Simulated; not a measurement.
# BiP (buckled honeycomb monolayer, one sheet): maximally localised Wannier functions, part 3 of 4

Aim: build maximally localised Wannier functions for BiP (buckled honeycomb monolayer, one sheet) from several sets of trial orbitals, and check spreads and centres, and how well the models interpolate the bands. The runs, in order: PBE, anion s p, 6×6×1; PBE, anion s p, 12×12×1; PBE, anion p, 6×6×1; PBE, all s p, disentangled, 6×6×1; r2SCAN, anion s p, 6×6×1; r2SCAN, anion p, 6×6×1; PBE with spin-orbit coupling, anion s p, 6×6×1; PBE with spin-orbit coupling, cation s and anion p, disentangled, 6×6×1; PBE with spin-orbit coupling, anion p, 6×6×1 (level, trial orbitals, Wannier mesh).

Plane waves, PAW; one sheet in a cell with vacuum, so ε is a mean over the cell's height; no spin-orbit coupling unless a run is so named.

## (7) r2SCAN, anion p, 6×6×1

The input, input.yaml:

```yaml
crystal:
  lattice:
    - [3.8522708562, 0.0, 0.0]
    - [-1.9261354281, 3.3361644237, 0.0]
    - [0.0, 0.0, 26.585660647]
  atoms:
    - { symbol: P, position: [0.3333333333, 0.6666666667, 0.3184278846] }
    - { symbol: Bi, position: [0.6666666667, 0.3333333333, 0.3734048506] }
  periodic: [true, true, false]
kpoints:
  mp_grid: { grid: [6, 6, 1] }
  band_path:
    path:
      - [0, 0, 0]
      - [0.5, 0, 0]
      - [0.3333333333333, 0.3333333333333, 0]
      - [0, 0, 0]
    npoints: 10
hamiltonian:
  xc: r2scan
scf:
  occupations: { method: fixed }
  n_extra_bands: 6
output:
  forces: false
  stress: false
  eigenvalues: true
  wannier:
    kmesh: [6, 6, 1]
    projections: [{ species: P, l: p, shell: 3 }]
    minimise: true
    write_hr: true
    conv_tol: 1.0e-08
    max_iter: 3000
```

The program printed:

```text
scf.n_extra_bands = 6 over 10 filled bands (N_el = 20.0): the run solves 16 bands
Engine: dft, x86_64-unknown-linux-gnu
Pseudopotentials: kind: paw
Pseudopotential: P, paw, valence charge 5, recommended cutoff 500 eV (meta_gga), P.paw
Pseudopotential: Bi, paw, valence charge 15, recommended cutoff 500 eV (meta_gga), Bi.paw
Functional definition: r2SCAN
  parameter k0 = 0.174
  parameter k1 = 0.065
  parameter a1 = 4.9479
  exchange = r2scan_x(k0 = k0, k1 = k1, a1 = a1)
  correlation = r2scan_c
Crystal: 2 atoms, lattice volume = 341.674 Å³
Basis set: ecut = 500 eV, 8503 PW (Γ), exchange–correlation on 120×120×800 points (64 copies of the dense FFT grid, shifted against one another)
Bands: 16, of which v1, the nominal top of the filled ones, is band 10 counted from 1 (9 counted from 0)
Symmetry: 6 space group operations
Space group: P3m1 (ITA 156), of the structure as read, at distance tolerance 7.0e-5 Å
k-points: 7 of 36 (time reversal used)
Non-local potential: P, projectors of the file, l = 0: 2, l = 1: 2, l = 2: 2
Non-local potential: Bi, projectors of the file, l = 0: 2, l = 1: 2, l = 2: 2, l = 3: 2
PAW form: soft (Blöchl's): semilocal exchange-correlation on the pseudo side does not see the compensation charge
PAW frozen core: P, regenerated for the run's functional (the file was generated under x = pbe(κ = 0.804, μ = 0.2195149727645171), c = pbe(β = 0.06672455060314922))
PAW frozen core: Bi, regenerated for the run's functional (the file was generated under x = pbe(κ = 0.804, μ = 0.2195149727645171), c = pbe(β = 0.06672455060314922))
PAW one-centre angular grid: P, 302 points (default); XC on 160 Gauss nodes
PAW one-centre angular grid: Bi, 590 points (default); XC on 160 Gauss nodes
Initial density: superposition of atomic densities (neutral atoms: chi_scale 0, normalization atom), corrected by the library's trained network
Initial wavefunctions: pseudopotential atomic-orbital guess
Functional: x = r2scan, c = r2scan; τ floored in thin density (d = 2e-4 eV/Å³)
SCF iter   1: F=—  HF=-13169.693073 eV  |F-HF|=—  |Δ(HF+E_count)|=         —  Δρ=2.06e-3  dr2=2.07e-2  dr2_τ=7.00e-3  ethr=1.77e-3  ⟨swp⟩=7.6  Hψ=686  notcnv=0  defer=26
preconditioner: auto → none  [insulator: Δε(μ)=1.802 eV  Ē_g=10.288 eV  n_scr=14 (ndim 8)  ℏωp=6.4 eV  f_vac=0.773  ε∞_Penn≈1.4]
SCF iter   2: F=—  HF=-13169.697255 eV  |F-HF|=—  |Δ(HF+E_count)|=   4.18e-3  Δρ=7.69e-4  dr2=7.40e-3  dr2_τ=1.38e-4  ethr=1.04e-4  ⟨swp⟩=4.1  Hψ=300  notcnv=0  defer=27
SCF iter   3: F=—  HF=-13169.701459 eV  |F-HF|=—  |Δ(HF+E_count)|=   4.20e-3  Δρ=1.03e-3  dr2=3.47e-2  dr2_τ=1.48e-4  ethr=3.70e-5  ⟨swp⟩=4.9  Hψ=227  notcnv=0  defer=28  recentre
SCF iter   4: F=—  HF=-13169.697551 eV  |F-HF|=—  |Δ(HF+E_count)|=   3.91e-3  Δρ=3.71e-4  dr2=3.82e-4  dr2_τ=1.41e-5  ethr=3.70e-5  ⟨swp⟩=4.7  Hψ=206  notcnv=0  defer=27
SCF iter   5: F=—  HF=-13169.698299 eV  |F-HF|=—  |Δ(HF+E_count)|=   7.48e-4  Δρ=5.96e-5  dr2=1.12e-5  dr2_τ=3.66e-7  ethr=1.91e-6  ⟨swp⟩=3.3  Hψ=217  notcnv=0  defer=27
SCF iter   6: F=—  HF=-13169.698386 eV  |F-HF|=—  |Δ(HF+E_count)|=   8.66e-5  Δρ=2.54e-5  dr2=3.17e-6  dr2_τ=1.53e-7  ethr=5.59e-8  ⟨swp⟩=3.3  Hψ=218  notcnv=0  defer=27
SCF iter   7: F=-13169.698385 eV  HF=-13169.698385 eV  |F-HF|=1.83e-8  |Δ(HF+E_count)|=   9.10e-7  Δρ=5.51e-6  dr2=9.79e-8  dr2_τ=4.35e-9  ethr=5.00e-10  ⟨swp⟩=19.0  Hψ=1285  notcnv=0
SCF 1 converged in 7 iterations: F = -13169.698385 eV  dr2 = 9.79e-8
NSCF: frozen V_eff on 31 k-points, pencils in batches of 32, up to order 72
NSCF: frozen V_eff on 10 k-points, pencils in batches of 32, up to order 64
the Wannier pass solved 10 of the 36 points of its mesh, and has the states at the others by symmetry: states obtained by the crystal's operations at points that were solved too leave a residual of 2.18e-13 eV (read by the count's bands and the next), within 8.33e-6 eV
SCF converged after 7 iterations
Free energy (F): -13169.698385 eV
Harris-Foulkes:  -13169.698385 eV  (|F-HF|=1.83e-8)
Internal energy: -13169.698385 eV  (E = F + TS)
E sigma→0 (E₀):  -13169.698385 eV
Fermi energy:    -5.432551 eV
--- Per-component energies (eV) ---
  E_band       = -387.381842
  E_kinetic    = 369.008618
  E_local      = -17643.116864  (includes V_loc(G=0)·N_el)
  E_nonlocal   = 595.112158
  E_hartree    = 8400.619102
  E_xc         = -196.977965
  E_vxc        = -218.762830  (∫ρ·V_xc dr)
  E_paw        = -11265.391106  (= ΣΔE_a)
  E_vpaw       = -304.885817  (= ΣTr[D̂ρ^β])
  E_aug_tail   = -0.000277  (compensation charges beyond the density's cutoff)
  E_vtau       = 14.026328  (kinetic-family band-sum trace: ∫τ·v_τ [+ j·A + Jᵃ·Aᵃ] dr)
  E_ewald      = 6570.263244
  E_core_change = 0.784705  (= ΣΔE_core)
  E_smearing   = -0.000000  (= −TS)
  E_closure    = -0.000000  (closes the sum)
  Σ components = -13169.698385   (vs F -13169.698385, Δ=0.00e0)
--- Band table (eV; the first three rows and the last of 7) ---
  k-point 0: bands = ["-28.3606", "-28.3606", "-28.2604", "-28.2604", "-28.2604", "-18.6606", "-12.5481", "-5.7565", "-5.4326", "-5.4326", "-3.5645", "-1.5456 (-1.5456°)", "-1.5456 (-1.5456°)", "-0.8076 (-0.8481°)", "0.1076", "0.7801"]
  k-point 1: bands = ["-28.3655", "-28.3451", "-28.2693", "-28.2616", "-28.2497", "-18.3088", "-12.5889", "-7.3039", "-5.9764", "-5.6674", "-3.0738", "-1.4921 (-1.4921°)", "-1.0720 (-1.0720°)", "-0.3626 (-0.4240°)", "0.5042", "1.1125"]
  k-point 2: bands = ["-28.3777", "-28.3158", "-28.2856", "-28.2620", "-28.2279", "-17.3228", "-13.2911", "-8.6216", "-6.7646", "-6.0590", "-3.5877", "-1.4551", "-0.7440 (-0.7440°)", "0.5498 (0.5347°)", "1.4194", "1.8511"]
  k-point 6: bands = ["-28.3569", "-28.3228", "-28.2793", "-28.2759", "-28.2177", "-15.6748", "-14.8192", "-9.2597", "-7.2106", "-7.1570", "-3.1832", "-1.2227", "-0.5528", "2.4652 (2.4651°)", "2.8529", "3.2765"]
  ° read free of the cell's end (the report's vacuum.weakly_bound_levels)
Wannier search: line search 1 of at most 3000: gauge-dependent spread (as the search counts it) 1.6292649 Å², largest recent change 3.9e-1 Å² and fall left 1.3e-2 Å² against conv_tol 1.0e-8 Å², 0 stops escaped
```

It took 9.1 s on 1 × NVIDIA H100 80GB HBM3 with 2 threads of AMD EPYC 7R13 (Zen 3), shared host; peak host memory 1.8 GiB.

wannier.win names the bands that the functions span: 8-10 (counted from 1; 10 are filled).

The head of wannier.spreads.toml:

```toml
omega_i_ang2 = 12.84291903452835
omega_d_ang2 = 0.020515911297667482
omega_od_ang2 = 0.41883325166533814
omega_total_ang2 = 13.282268197491355
least_projectability = 0.3811579876967797
b_vectors_match_mmn = true
n_iter = 20
converged = true
rejected_fitted_steps = 0
```

The functions (centres in Å, on-site energies from the top of the filled bands):

```csv
n,x,y,z,spread (Å²),on-site (eV),nearest atoms,distance (Å)
1,0.773,1.778,9.134,4.427,-1.754,P1,1.12
2,-0.773,1.778,9.134,4.427,-1.754,P1,1.12
3,0.000,3.117,9.134,4.427,-1.754,P1,1.12
```

Along the path each interpolated band stays within 0.12, 0.08, 0.01 eV of the nearest computed level, from the lowest band up.

## (8) PBE with spin-orbit coupling, anion s p, 6×6×1

input.yaml: that of step 7 with these lines changed.

```diff
@@ -19,3 +19,3 @@
 hamiltonian:
-  xc: r2scan
+  xc: pbe
 scf:
@@ -23,2 +23,5 @@
   n_extra_bands: 6
+magnetization:
+  noncollinear: true
+  spin_orbit: true
 output:
@@ -29,3 +32,3 @@
     kmesh: [6, 6, 1]
-    projections: [{ species: P, l: p, shell: 3 }]
+    projections: [{ species: P, l: s, shell: 3 }, { species: P, l: p, shell: 3 }]
     minimise: true
```

The program printed:

```text
scf.n_extra_bands = 6 over 20 filled bands (N_el = 20.0): the run solves 26 bands
[... 1 set-up line as earlier in the session ...]
Pseudopotentials: kind: paw_fr
Pseudopotential: P, paw_fr, valence charge 5, recommended cutoff 420 eV (normal), P.paw#standard-fr
Pseudopotential: Bi, paw_fr, valence charge 15, recommended cutoff 420 eV (normal), Bi.paw#standard-fr
[... 5 set-up lines as earlier in the session ...]
non-collinear run that drives no moment, with spin-orbit: no starting moment large enough to seed its density (crystal.atoms[].spin), no starting occupations that ask for one, no magnetisation constraint and no magnetic field, so the semilocal B_xc is pinned to zero
Crystal: 2 atoms, lattice volume = 341.674 Å³
Basis set: ecut = 420 eV, 6689 PW (Γ)
Bands: 26, of which v1, the nominal top of the filled ones, is band 20 counted from 1 (19 counted from 0)
Symmetry: 6 space group operations + 6 with time reversal
Magnetic group: BNS 156.50 (UNI 1280), of the structure as read, at distance tolerance 7.0e-5 Å
k-points: 7 of 36 (time reversal used)
Projection manifold: j_resolved (fully-relativistic pseudo-atomic orbitals)
Non-local potential: P, projectors of the file, l = 0: 2, l = 1: 4, l = 2: 4
Non-local potential: Bi, projectors of the file, l = 0: 2, l = 1: 4, l = 2: 4, l = 3: 4
[... 2 set-up lines as earlier in the session ...]
PAW one-centre angular grid: Bi, 590 points (default); XC on 96 Gauss nodes
Initial density: superposition of atomic densities (neutral atoms: chi_scale 0, normalization atom)
[... 2 set-up lines as earlier in the session ...]
SCF iter   1: F=—  HF=-13193.840528 eV  |F-HF|=—  |Δ(HF+E_count)|=         —  Δρ=1.31e-2  dr2=2.40e0  dr2_m=0.00e0 (ungated)  ethr=3.10e-3  |M|=0.00e0 ∫|m|=0.00e0 μB  |m|>n=0.0e0 m-floor=0.0e0 τ_xc=0.0e0  β_m=0.30  ⟨swp⟩=8.0  Hψ=984  notcnv=0  defer=14
preconditioner: auto → none  [insulator: Δε(μ)=1.614 eV  Ē_g=8.338 eV  n_scr=14 (ndim 8)  ℏωp=6.4 eV  f_vac=0.764  ε∞_Penn≈1.6]
SCF iter   2: F=—  HF=-13193.988894 eV  |F-HF|=—  |Δ(HF+E_count)|=   1.48e-1  Δρ=1.15e-2  dr2=4.28e0  dr2_m=0.00e0 (ungated)  ethr=3.10e-3  |M|=0.00e0 ∫|m|=0.00e0 μB  |m|>n=0.0e0 m-floor=0.0e0 τ_xc=0.0e0  β_m=0.19  ⟨swp⟩=7.1  Hψ=537  notcnv=0  defer=18
SCF iter   3: F=—  HF=-13193.525675 eV  |F-HF|=—  |Δ(HF+E_count)|=   4.63e-1  Δρ=6.35e-3  dr2=1.64e-1  dr2_m=0.00e0 (ungated)  ethr=3.10e-3  |M|=0.00e0 ∫|m|=0.00e0 μB  |m|>n=0.0e0 m-floor=0.0e0 τ_xc=0.0e0  β_m=0.40  ⟨swp⟩=6.1  Hψ=404  notcnv=0  defer=14
SCF iter   4: F=—  HF=-13193.504972 eV  |F-HF|=—  |Δ(HF+E_count)|=   2.07e-2  Δρ=1.67e-3  dr2=1.45e-2  dr2_m=0.00e0 (ungated)  ethr=8.21e-4  |M|=0.00e0 ∫|m|=0.00e0 μB  |m|>n=0.0e0 m-floor=0.0e0 τ_xc=0.0e0  β_m=0.44  ⟨swp⟩=5.0  Hψ=469  notcnv=0  defer=14
SCF iter   5: F=—  HF=-13193.501930 eV  |F-HF|=—  |Δ(HF+E_count)|=   3.04e-3  Δρ=7.06e-4  dr2=1.07e-3  dr2_m=0.00e0 (ungated)  ethr=7.25e-5  |M|=0.00e0 ∫|m|=0.00e0 μB  |m|>n=0.0e0 m-floor=0.0e0 τ_xc=0.0e0  β_m=0.51  ⟨swp⟩=5.3  Hψ=392  notcnv=0  defer=14
SCF iter   6: F=—  HF=-13193.502100 eV  |F-HF|=—  |Δ(HF+E_count)|=   1.70e-4  Δρ=1.14e-4  dr2=7.95e-5  dr2_m=0.00e0 (ungated)  ethr=5.35e-6  |M|=0.00e0 ∫|m|=0.00e0 μB  |m|>n=0.0e0 m-floor=0.0e0 τ_xc=0.0e0  β_m=0.48  ⟨swp⟩=3.3  Hψ=355  notcnv=0  defer=14
SCF iter   7: F=—  HF=-13193.502226 eV  |F-HF|=—  |Δ(HF+E_count)|=   1.26e-4  Δρ=5.26e-5  dr2=6.49e-6  dr2_m=0.00e0 (ungated)  ethr=3.97e-7  |M|=0.00e0 ∫|m|=0.00e0 μB  |m|>n=0.0e0 m-floor=0.0e0 τ_xc=0.0e0  β_m=0.60  ⟨swp⟩=3.7  Hψ=426  notcnv=0  defer=14
SCF iter   8: F=—  HF=-13193.502227 eV  |F-HF|=—  |Δ(HF+E_count)|=   1.06e-6  Δρ=1.73e-5  dr2=1.50e-6  dr2_m=0.00e0 (ungated)  ethr=3.25e-8  |M|=0.00e0 ∫|m|=0.00e0 μB  |m|>n=0.0e0 m-floor=0.0e0 τ_xc=0.0e0  β_m=0.61  ⟨swp⟩=2.7  Hψ=318  notcnv=0  defer=14
SCF iter   9: F=-13193.502227 eV  HF=-13193.502227 eV  |F-HF|=1.95e-8  |Δ(HF+E_count)|=   3.24e-7  Δρ=4.17e-6  dr2=4.94e-8  dr2_m=0.00e0 (ungated)  ethr=5.00e-10  |M|=0.00e0 ∫|m|=0.00e0 μB  |m|>n=0.0e0 m-floor=0.0e0 τ_xc=0.0e0  ⟨swp⟩=20.0  Hψ=1649  notcnv=0
SCF 1 converged in 9 iterations: F = -13193.502227 eV  dr2 = 4.94e-8
NSCF: frozen V_eff on 31 k-points
NSCF: frozen V_eff on 9 k-points
the Wannier pass solved 9 of the 36 points of its mesh, and has the states at the others by symmetry: states obtained by the crystal's operations at points that were solved too leave a residual of 2.00e-13 eV (read by the count's bands and the next), within 5.56e-6 eV
SCF converged after 9 iterations
Magnetization: |M| = 0.0000 μB,  M = (+0.0000, +0.0000, +0.0000) μB
Absolute magnetization: 0.0000 μB (∫|m|)
  site 0: m = (+0.0000, +0.0000, +0.0000) μB, |m| = 0.0000 μB  (R = 1.10 Å)
  site 1: m = (+0.0000, +0.0000, +0.0000) μB, |m| = 0.0000 μB  (R = 1.10 Å)
Free energy (F): -13193.502227 eV
Harris-Foulkes:  -13193.502227 eV  (|F-HF|=1.95e-8)
Internal energy: -13193.502227 eV  (E = F + TS)
E sigma→0 (E₀):  -13193.502227 eV
Fermi energy:    -4.991750 eV
--- Per-component energies (eV) ---
  E_band       = -370.551994
  E_kinetic    = 371.915001
  E_local      = -17647.948351  (includes V_loc(G=0)·N_el)
  E_nonlocal   = 595.037921
  E_hartree    = 8404.409817
  E_xc         = -211.409968
  E_vxc        = -202.938385  (∫ρ·V_xc dr)
  E_paw        = -11275.769518  (= ΣΔE_a)
  E_vpaw       = -295.437203  (= ΣTr[D̂ρ^β])
  E_aug_tail   = -0.000373  (compensation charges beyond the density's cutoff)
  E_ewald      = 6570.263244
  E_smearing   = -0.000000  (= −TS)
  E_closure    = -0.000000  (closes the sum)
  Σ components = -13193.502227   (vs F -13193.502227, Δ=0.00e0)
--- Band table (eV; the first three rows and the last of 7) ---
  k-point 0: bands = ["-28.8429", "-28.8429", "-28.7803", "-28.7803", "-25.8910", "-25.8910", "-25.8171", "-25.8171", "-25.8001", "-25.8001", "-17.7959", "-17.7959", "-12.0498", "-12.0498", "-6.0405", "-6.0405", "-5.2114", "-5.2114", "-4.9918", "-4.9918", "-3.7244", "-3.7244", "-2.1384", "-2.1384", "-0.9640", "-0.9640"]
  k-point 1: bands = ["-28.8395", "-28.8394", "-28.7815", "-28.7784", "-25.8858", "-25.8834", "-25.8216", "-25.8210", "-25.7971", "-25.7936", "-17.4742", "-17.4506", "-12.1137", "-12.0600", "-7.5170", "-6.8636", "-6.0610", "-5.7452", "-5.3437", "-5.2989", "-3.2669", "-3.0803", "-2.1896 (-2.1896°)", "-1.5444 (-1.5444°)", "-0.9568", "-0.8809"]
  k-point 2: bands = ["-28.8330", "-28.8327", "-28.7810", "-28.7778", "-25.8789", "-25.8744", "-25.8265", "-25.8248", "-25.7861", "-25.7837", "-16.5469", "-16.5070", "-12.7683", "-12.7274", "-8.6803", "-8.1140", "-6.7635", "-6.4632", "-5.8366", "-5.6171", "-3.7894", "-3.4388", "-1.9458", "-1.3666", "-0.8336", "-0.6648"]
  k-point 6: bands = ["-28.8335", "-28.8206", "-28.7816", "-28.7775", "-25.8737", "-25.8460", "-25.8457", "-25.8269", "-25.7812", "-25.7810", "-14.9424", "-14.9394", "-14.2753", "-14.1396", "-9.3582", "-8.6079", "-7.5195", "-6.7867", "-6.7375", "-6.6012", "-3.4242", "-2.9667", "-1.7519", "-1.0968", "-0.6491", "-0.5590"]
  ° read free of the cell's end (the report's vacuum.weakly_bound_levels)
Wannier search: line search 1 of at most 3000: gauge-dependent spread (as the search counts it) 5.9243333 Å², largest recent change 2.1e0 Å² and fall left 2.3e-1 Å² against conv_tol 1.0e-8 Å², 0 stops escaped
```

Run time: 6.5 s. Hardware: 1 × NVIDIA H100 80GB HBM3 with 2 threads of AMD EPYC 7R13 (Zen 3), shared host; peak host memory 1.5 GiB.

wannier.win names the bands that the functions span: combinations of 11-20 (counted from 1; 20 are filled). 

The head of wannier.spreads.toml:

```toml
omega_i_ang2 = 18.288651785132174
omega_d_ang2 = 0.059807430319489874
omega_od_ang2 = 1.4437506668652846
omega_total_ang2 = 19.79220988231695
least_projectability = 0.5013367780643995
b_vectors_match_mmn = true
n_iter = 46
converged = true
rejected_fitted_steps = 1
```

The functions (centres in Å, on-site energies from the top of the filled bands):

```csv
n,x,y,z,spread (Å²),on-site (eV),nearest atoms,distance (Å)
1,0.000,2.224,8.116,1.980,-4.808,P1,0.35
2,0.000,2.224,8.116,1.980,-4.808,P1,0.35
3,0.883,1.714,9.160,2.639,-4.573,P1,1.23
4,0.883,1.714,9.160,2.639,-4.573,P1,1.23
5,-0.883,1.714,9.160,2.639,-4.573,P1,1.23
6,-0.883,1.714,9.160,2.639,-4.573,P1,1.23
7,0.000,3.244,9.160,2.639,-4.573,P1,1.23
8,0.000,3.244,9.160,2.639,-4.573,P1,1.23
```

Along the path each interpolated band stays within 1.37, 1.66, 2.68, 2.68, 0.64, 0.66, 0.32, 0.64 eV of the nearest computed level, from the lowest band up.

Misses of an eV or more mean that the model does not follow those bands.

[end of part 3 of 4]
